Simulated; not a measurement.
# GaFe2: one candidate of a structure search, part 2 of 2

Aim: relax a trial structure of GaFe2 and see where it ends.

DFT PBE, scalar-relativistic, plane waves, PAW.

**4. Relaxation on the finer mesh**

The end of the coarse run is made exact in the group found at a tolerance of 0.06 Å and reduced to its primitive cell.

input.yaml reads:

```yaml
crystal:
  lattice:
    - [4.8790280098, 0.0, 0.0]
    - [0.0, 4.8790280098, 0.0]
    - [0.0, 0.0, 4.2733866773]
  atoms:
    - { symbol: Ga, position: [0.5, 0.5, 0.0] }
    - { symbol: Ga, position: [0.0, 0.0, 0.5] }
    - { symbol: Fe, position: [0.1652618472, 0.8347381528, 0.0], spin: 2.81 }
    - { symbol: Fe, position: [0.8347381528, 0.1652618472, 0.0], spin: 2.81 }
    - { symbol: Fe, position: [0.3347381528, 0.3347381528, 0.5], spin: 2.81 }
    - { symbol: Fe, position: [0.6652618472, 0.6652618472, 0.5], spin: 2.81 }
basis:
  ecutwfc: 420
kpoints:
  mp_grid: { grid: [8, 8, 10] }
hamiltonian:
  xc: pbe
scf:
  occupations: { method: gaussian, width: 0.1 }
output:
  forces: true
  stress: true
  eigenvalues: true
  populations: true
magnetization:
  spin_polarized: true
relax:
  adjacent_minimum: "off"
  f_tol: 0.01
  max_steps: 80
  cell: { stress_tol: 0.05 }
```

Started as:

```
> dft run input.yaml --threads 1 --pin off --max-ram 2560MiB --backend cpu --events-out ev --progress --plain --runs-dir out
```

Output (excerpt; [...] marks lines left out):

```text
Warning: RAYON_NUM_THREADS=1 ignored (pool sized by the plan → 1); use --threads N
[...]
Pseudopotentials: kind: paw
Pseudopotential: Ga, paw, valence charge 13, recommended cutoff 420 eV (normal), Ga.paw
Pseudopotential: Fe, paw, valence charge 16, recommended cutoff 420 eV (normal), Fe.paw
Functional definition: PBE
[...]
Crystal: 6 atoms, lattice volume = 101.728 Å³
Basis set: ecut = 420 eV, 2011 PW (Γ), exchange–correlation on 72×72×60 points (8 copies of the dense FFT grid, shifted against one another)
Bands: 61, of which v1, the nominal top of the filled ones, is band 45 counted from 1 (44 counted from 0)
Symmetry: 16 space group operations
Space group: P42/mnm (ITA 136), of the structure as read, at distance tolerance 4.7e-5 Å
Magnetic group: BNS 136.495 (UNI 1155), of the structure as read, at distance tolerance 4.7e-5 Å
k-points: 90 of 640
[...]
Starting moments: Σ|m| = 11.24 μB on 4 of 6 sites
[...]
  F+E_penalty+E_count = -25483.14510606 eV   max|allowed force component| = 4.506e-3 eV/Å   (the final SCF, on the basis selected at the relaxed cell)
  cell:  # Å, volume = 102.3673 Å³
    - [4.8846729871563435, -5.032311709600733e-35, 0.0]
    - [0.0, 4.8846729871563435, 0.0]
    - [0.0, 0.0, 4.290327212304203]
  atoms:
    - { symbol: Ga, position: [0.5, 0.5, 0.0] }
    - { symbol: Ga, position: [2.0369876734644642e-20, 9.259034879383908e-21, 0.5] }
    - { symbol: Fe, position: [0.16501944227694268, 0.8349805577230571, 0.0] }
    - { symbol: Fe, position: [0.8349805577230571, 0.16501944227694268, 0.0] }
    - { symbol: Fe, position: [0.33498055772305735, 0.33498055772305735, 0.5] }
    - { symbol: Fe, position: [0.6650194422769428, 0.6650194422769428, 0.5] }
--- Löwdin populations: 6 sites ---
  site symbol       q [e]    m [muB]
     0     Ga     14.0259    -0.2839
     1     Ga     14.0259    -0.2839
     2     Fe     15.3490     2.7564
     3     Fe     15.3490     2.7564
     4     Fe     15.3490     2.7564
     5     Fe     15.3490     2.7564
  spilling = 0.006134 (of n_electrons = 90.000000)
```

Run time: 11 min. Hardware: 1 thread of Intel Xeon at 2.50GHz (Skylake/Cascade Lake), shared host; peak memory 1 GiB.

Step by step:

```
step  energy from step 1 (eV/cell)  largest force component (eV/Å)  pressure (GPa)  volume (Å³)
   1                        0.0000                          0.0009            0.46       101.73
   2                       -0.0007                          0.0044            0.23       102.03
   3                       -0.0010                          0.0045           -0.02       102.37
   4                       -0.0012                          0.0045           -0.02       102.37
```

Step 1 is the start. Step 4 repeats the geometry before it on a plane-wave basis chosen anew for that cell, so its energy need not be comparable with the rows above.

|  | before | after | change |
| --- | --- | --- | --- |
| a (Å) | 4.879 | 4.885 | +0.1 % |
| b (Å) | 4.879 | 4.885 | +0.1 % |
| c (Å) | 4.273 | 4.290 | +0.4 % |
| volume (Å³/atom) | 16.95 | 17.06 | +0.6 % |
| shortest distance (Å) | 2.281 | 2.280 | 0.0 % |
| space group (0.01 Å) | P4_2/mnm | P4_2/mnm | same |

Forces and stress were held to the start's 16 operations: a distortion of lower symmetry was not tested.

Site by site:

```tsv
atom	moment in the atom's sphere (μB)	Löwdin electrons
Ga1	-0.07	14.03
Ga2	-0.07	14.03
Fe3	2.60	15.35
Fe4	2.60	15.35
Fe5	2.60	15.35
Fe6	2.60	15.35
```

The Löwdin counts miss 0.55 of the 90 electrons, which the atomic orbitals do not span, so they are no charges.

**5. Results**

This closing draws on all 2 parts. Changes of volume or cell count from the first structure of part 1.

| quantity | value |
| --- | --- |
| symmetry at the end (tolerance 0.05 Å) | space group P4_2/mnm (No. 136) |
| conventional cell | a = 4.885 Å, b = 4.885 Å, c = 4.290 Å, α = 90.00°, β = 90.00°, γ = 90.00° |
| volume | 17.06 Å³/atom |
| energy over the elements | +0.81 eV/atom |
| gap on the mesh | none (metal) |
| total moment | 10.27 μB/cell |

In words: The space group P4_2/mnm (No. 136) is kept, and the volume per atom grows by 12.2 % from the first guess. With a positive formation energy it can't be a ground state. No finished test with a distortion of lower symmetry is shown, so the end may be a saddle point. Other magnetic orders were not searched.
